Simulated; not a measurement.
# LiB2: a trial structure relaxed

Aim: relax LiB2 from this start, VNi2 type (Immm, No. 71), and see where it ends.

Method: DFT PBE, scalar-relativistic, plane waves, PAW.

### 1 The structure to begin with

Symmetry: Immm, No. 71, orthorhombic system. Conventional cell: a = 2.311 Å, b = 3.206 Å, c = 6.902 Å, α = 90.00°, β = 90.00°, γ = 90.00°. Li (site symmetry mmm) has 10 B at 2.28 to 2.31 Å and 2 Li at 2.31 Å as nearest neighbours. B (site symmetry mm2) has 5 Li at 2.28 to 2.31 Å and 7 B at 2.29 to 2.31 Å as nearest neighbours.

Coordinates:

```cif
data_structure
_symmetry_space_group_name_H-M 'P 1'
_symmetry_Int_Tables_number 1
_cell_length_a 3.9767
_cell_length_b 3.9767
_cell_length_c 3.9767
_cell_angle_alpha 146.209
_cell_angle_beta 132.460
_cell_angle_gamma 59.592
_cell_volume 25.57
loop_
_atom_site_label
_atom_site_type_symbol
_atom_site_fract_x
_atom_site_fract_y
_atom_site_fract_z
_atom_site_occupancy
Li1 Li 0.00000 0.00000 0.00000 1
B1 B 0.33400 0.33400 0.00000 1
B2 B 0.66600 0.66600 0.00000 1
```

This is candidate A: VNi2 type (Immm, No. 71).

### 2 A first look at the start (candidate A)

input.yaml reads:

```yaml
crystal:
  lattice:
    - [-1.1557313171, 1.6028489427, 3.4509351285]
    - [1.1557313171, -1.6028489427, 3.4509351285]
    - [1.1557313171, 1.6028489427, -3.4509351285]
  atoms:
    - { symbol: Li, position: [0.0, 0.0, 0.0] }
    - { symbol: B, position: [0.334, 0.334, 0.0] }
    - { symbol: B, position: [0.666, 0.666, 0.0] }
basis:
  ecutwfc: 420
kpoints:
  mp_grid: { grid: [10, 10, 10] }
hamiltonian:
  xc: pbe
scf:
  occupations: { method: gaussian, width: 0.1 }
  lower_state_search: "off"
output:
  forces: true
  stress: true
  eigenvalues: true
```

Run with:

```console
dft run input.yaml --threads 1 --pin off --max-ram 2560MiB --backend cpu --events-out ev --progress --plain --runs-dir out
```

The program printed, shortened:

```text
Warning: RAYON_NUM_THREADS=1 ignored (pool sized by the plan → 1); use --threads N
[...]
Pseudopotentials: kind: paw
Pseudopotential: Li, paw, valence charge 3, recommended cutoff 420 eV (normal), Li.paw
Pseudopotential: B, paw, valence charge 3, recommended cutoff 420 eV (normal), B.paw
Functional definition: PBE
[...]
Crystal: 3 atoms, lattice volume = 25.571 Å³
Basis set: ecut = 420 eV, 513 PW (Γ), FFT grids on a1+a3, a2+a3, a3, exchange–correlation on 48×32×54 points (8 copies of the dense FFT grid, shifted against one another)
Bands: 9, of which v1, the nominal top of the filled ones, is band 5 counted from 1 (4 counted from 0)
Symmetry: 8 space group operations
[...]
SCF converged after 6 iterations
Free energy (F): -513.478323 eV
[...]
E sigma→0 (E₀):  -513.475777 eV
Entropy (-TS):   -0.005093 eV (-1.698 meV/atom)
Fermi energy:    7.357462 eV
[...]
--- Forces (eV/Å), atoms counted from 1 ---
  atom   1  Li     0.00000000     0.00000000    -0.00000000
  atom   2  B      0.00000000     0.00000000    -1.64268816
  atom   3  B      0.00000000     0.00000000     1.64268816
[...]
--- Stress (GPa, compression-positive) ---
      -18.988674       0.000000       0.000000
        0.000000     -12.783573       0.000000
        0.000000       0.000000     -26.855693
  P = ⅓ Tr σ = -19.5426 GPa (-195.426 kbar)
--- Band table (eV; the first three rows and the last of 171) ---
  k-point 0: bands = ["-38.1408", "-5.0622", "4.4913", "5.1518", "6.1364", "9.3668", "10.3031", "14.5970", "16.9823"]
[...]
```

It took 1.2 s on 1 thread of Intel Xeon 6975P-C (Granite Rapids), shared host; peak memory 0.34 GiB.

The probe gives pressure -19.5 GPa, largest force 1.64 eV/Å, gap on this mesh none (metal). Stress or forces are large, so a loose relaxation on a coarse mesh comes first.

(Continued in part 2 of 4.)
